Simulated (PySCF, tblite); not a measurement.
# C5H9BrF2Si: geometry, infrared bands and NMR shifts

Aim: predict the infrared bands and NMR shifts of C5H9BrF2Si (`FC(F)(Br)C1(C[SiH3])CC1`).

Computed with tblite 0.8.0 and PySCF 2.14.0, with density-fitted response routines of our own, on a single molecule in the gas phase. Atoms count from 0, in the outputs and in this text.

## Step 1: The molecule as given

18 atoms, charge 0, multiplicity 1; geometry from: force field or distance geometry start.

Bonds of the start (Å): F0–C1 1.35, C1–F2 1.35, C1–Br3 1.94, C1–C4 1.54, C4–C5 1.52, C5–Si6 1.88, C4–C7 1.52, C7–C8 1.49, C8–C4 1.52, C5–H9 1.10, C5–H10 1.10, Si6–H11 1.49, Si6–H12 1.48, Si6–H13 1.49, C7–H14 1.07, C7–H15 1.08, C8–H16 1.08, C8–H17 1.09.

## Step 2: Optimising the geometry with GFN2-xTB

The job: settings as JSON, then the geometry in Å.

```
{"job": {"kind": "relax", "xc": "GFN2-xTB", "basis": "xTB"}, "charge": 0, "multiplicity": 1}
F     -2.293900     0.425900    -1.357300
C     -1.223200     0.973700    -0.746000
F     -0.384300     1.388900    -1.722400
Br    -1.800800     2.480100     0.337500
C     -0.520800    -0.097100     0.114300
C      0.800200     0.303500     0.761500
Si     2.287300     0.640500    -0.343300
C     -0.659700    -1.550600    -0.304100
C     -1.400300    -1.057200     0.897100
H      0.641300     1.180200     1.404900
H      1.111500    -0.496500     1.449400
H      2.487600    -0.501000    -1.273300
H      2.088100     1.896800    -1.091100
H      3.506800     0.786600     0.496700
H      0.157800    -2.229600    -0.143300
H     -1.246000    -1.787200    -1.185800
H     -1.074900    -1.388500     1.876000
H     -2.485400    -0.962200     0.817600
```

Command:

```bash
$ OMP_NUM_THREADS=1 python probes_run.py task.json out
```

The driver reads the jobs from task.json and runs them one after another.

**Question.** This job is followed by: GFN2-xTB harmonic vibrations, gas phase; GIAO PBE0/pcSseg-1 NMR shielding, non-relativistic, gas phase. What will the session give for the following? strongest single infrared mode (GFN2-xTB); zero-point energy (GFN2-xTB); ¹³C shifts against TMS (PBE0/pcSseg-1, means over atoms taken as alike); ¹H shifts against TMS (PBE0/pcSseg-1, means over atoms taken as alike); ¹⁹F shifts against CFCl3 (PBE0/pcSseg-1, means over atoms taken as alike); ⁷⁹Br shifts against HBr (PBE0/pcSseg-1); ²⁹Si shifts against TMS (PBE0/pcSseg-1).

The runs gave:

```
                                                                 quantity                        value
                                strongest single infrared mode (GFN2-xTB)         795 cm⁻¹, 365 km/mol
                                             zero-point energy (GFN2-xTB)                77.8 kcal/mol
  ¹³C shifts against TMS (PBE0/pcSseg-1, means over atoms taken as alike)  150.8, 33.1, 17.8, 17.0 ppm
   ¹H shifts against TMS (PBE0/pcSseg-1, means over atoms taken as alike)   3.92, 1.30, 1.23, 0.67 ppm
¹⁹F shifts against CFCl3 (PBE0/pcSseg-1, means over atoms taken as alike)                    -56.2 ppm
                                  ⁷⁹Br shifts against HBr (PBE0/pcSseg-1)                      868 ppm
                                  ²⁹Si shifts against TMS (PBE0/pcSseg-1)                    -72.5 ppm
```

In words: The optimisation took 90 steps and gained 0.172 eV; among the close pairs (by a distance rule), C1–C4 changed most, from 1.543 to 1.499 Å. All 48 modes are real, so the xTB geometry is a minimum. The strongest single mode, at 795 cm⁻¹, has its largest shares on C1, H12, H13 and H11 (the list is cut at 4 atoms). GFN2-xTB is a fitted tight-binding method: band positions and strengths are rough. Its intensities can rank the bands wrongly. C1 stands next to heavy halogen, whose spin-orbit shielding this run leaves out, so the computed shift lies too far downfield, most of all for carbon beside Br or I. At PBE0/pcSseg-1: The widest tensor belongs to Br3: span 1975 ppm, with a paramagnetic part of -1370 ppm. Spin-orbit coupling is left out, which matters for shieldings and couplings at and beside the heavy atoms.

Wall times with 18 atoms in the input: PBE0/pcSseg-1 NMR shielding in PySCF, 62 s, on one thread of Arm Neoverse V1. The hosts were shared with other jobs, which can slow a run.
